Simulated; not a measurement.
**B2PLYP/def2-SVP (core potential) run of C2H2FI (SMILES F/C=C\I)**

Aim: the vertical singlet–triplet gap of C2H2FI at B2PLYP/def2-SVP (core potential), from 2 runs. 

The calculation is run with an electronic-structure code.

76 further runs of the same task are left out: 1 that didn't finish, 75 set aside as unsound or not needed. Runs told in other sessions of the task aren't counted.

## (1) Starting point

The species is C2H2FI (6 atoms), meant as a singlet with charge 0. SMILES: `F/C=C\I`. The coordinates come from a PBE0-D4/def2-TZVP relaxation.

Bond lengths: F1–C2 1.327 Å, C2–C3 1.319 Å, C3–I4 2.062 Å, C2–H5 1.085 Å, C3–H6 1.080 Å. Angles: F1–C2–C3 123.6°, C2–C3–I4 123.8°, F1–C2–H5 113.0°, C3–C2–H5 123.4°, C2–C3–H6 120.1°, I4–C3–H6 116.1°.

## (2) The energy at B2PLYP/def2-SVP (core potential)

in.yaml

```yaml
crystal:
  periodic: [false, false, false]
  atoms:
    - {symbol: F, position_ang: [0.570800, -0.814500, -1.406100]}
    - {symbol: C, position_ang: [0.653000, -0.030300, -0.338500]}
    - {symbol: C, position_ang: [-0.359500, 0.204900, 0.473800]}
    - {symbol: I, position_ang: [-2.240600, -0.602600, 0.226400]}
    - {symbol: H, position_ang: [1.640500, 0.397900, -0.202700]}
    - {symbol: H, position_ang: [-0.229200, 0.853400, 1.327300]}
basis:
  gaussian: {orbitals: def2-SVP}
hamiltonian: {xc: {name: B2PLYP}}
output: {orbitals: {seedname: orbitals}}
correlation: {frozen_orbitals: {C: 1, F: 1, H: 0, I: 4}}
accuracy: high
```

On the command line:

```console
$ dft run in.yaml --threads 1 --pin off --max-ram 2610MiB --events-out events.jsonl --progress --plain --runs-dir runs
```

Log:

```text
Warning: RAYON_NUM_THREADS=1 ignored (pool sized by the plan → 1); use --threads N
Functional definition: B2PLYP
  name "B2PLYP"
  parameter a = 0.53
  parameter c = 0.27
  exchange = (1 - a)*b88_x + a*exact_x
  correlation = (1 - c)*lyp_c + c*(mp2_os + mp2_ss)
1846 factors; integrals over basis functions are off by at most 3.6e-9 eV
mean field evaluation 1: about -12900.6539 eV, gradient 2.4e1 eV
mean field evaluation 2: about -12901.0150 eV, gradient 2.4e1 eV
mean field evaluation 4: about -12902.3157 eV, gradient 3.6e0 eV
mean field evaluation 8: about -12902.3539 eV, gradient 5.0e-2 eV
mean field evaluation 16: about -12902.3539 eV, gradient 8.4e-6 eV
mean field -12902.35387171 eV, -474.1527592557 hartree, gradient 2.6e-8 eV, S^2 0.000000; 0 other end points of the search recorded, 0 dependent functions left out
7 core orbitals not correlated: weight in the atoms' cores, before any rotation towards them, 1.000 or more for the frozen orbitals, at most 0.000 for the correlated occupied ones
reference -12902.35389206 eV, -474.1527600038 hartree; 17, 17 occupied and 54, 54 virtual orbitals, 1846 factors
second order -18.76518568 eV of doubles, -0.00000000 eV of singles
Total energy: -12907.42049220 eV, -474.3389541245 hartree
```

Run time: 8.4 s. Hardware: 1 thread of Arm Neoverse V2, shared host; peak memory 0.25 GiB.

## (3) The triplet

in.yaml

```yaml
basis:
  gaussian: {orbitals: def2-SVP}
crystal:
  periodic: [false, false, false]
  atoms:
    - symbol: F
      position_ang: [0.570800, -0.814500, -1.406100]
    - symbol: C
      position_ang: [0.653000, -0.030300, -0.338500]
    - symbol: C
      position_ang: [-0.359500, 0.204900, 0.473800]
    - symbol: I
      position_ang: [-2.240600, -0.602600, 0.226400]
    - symbol: H
      position_ang: [1.640500, 0.397900, -0.202700]
    - symbol: H
      position_ang: [-0.229200, 0.853400, 1.327300]
magnetization: {spin_polarized: true, initial_magnetization: 2}
hamiltonian: {xc: {name: B2PLYP}}
correlation: {frozen_orbitals: {C: 1, F: 1, H: 0, I: 4}}
accuracy: high
output: {orbitals: {seedname: orbitals}}
```

On the command line:

```console
$ dft run in.yaml --threads 1 --pin off --max-ram 2610MiB --events-out events.jsonl --progress --plain --runs-dir runs
```

Log (excerpt; [...] marks lines left out):

```text
Warning: RAYON_NUM_THREADS=1 ignored (pool sized by the plan → 1); use --threads N
Functional definition: B2PLYP
  name "B2PLYP"
[...]
1846 factors; integrals over basis functions are off by at most 3.6e-9 eV
[...]
mean field -12898.25649687 eV, -474.0021835078 hartree, gradient 4.3e-8 eV, S^2 2.014675; 4 other end points of the search recorded, 0 dependent functions left out
7 core orbitals not correlated: weight in the atoms' cores, before any rotation towards them, 1.000 or more for the frozen orbitals, at most 0.000 for the correlated occupied ones
reference -12898.25651732 eV, -474.0021842593 hartree; 18, 16 occupied and 53, 55 virtual orbitals, 1846 factors
second order -17.51676897 eV of doubles, -0.00000000 eV of singles
Total energy: -12902.98604494 eV, -474.1759911936 hartree
```

It took 26 s on 1 thread of Arm Neoverse V2, shared host; peak memory 0.46 GiB.

## (4) Results

At B2PLYP/def2-SVP (core potential), 7 core orbitals frozen:

| quantity | value |
| --- | --- |
| singlet: total energy | -474.33895 Eh |
| singlet: HOMO energy (SCF part's orbitals) | -7.84 eV |
| singlet: LUMO energy (SCF part's orbitals) | 0.85 eV |
| singlet: HOMO–LUMO gap (SCF part's orbitals) | 8.69 eV |
| triplet: total energy | -474.17599 Eh |
| triplet: HOMO energy (SCF part's orbitals) (highest over α and β) | -4.48 eV |
| triplet: LUMO energy (SCF part's orbitals) (lowest over α and β) | -2.57 eV |
| triplet: ⟨S²⟩ | 2.015 |
| vertical energy of the triplet above the singlet | 4.434 eV |

In words: At this shape the triplet lies 4.43 eV (428 kJ/mol) above the singlet.
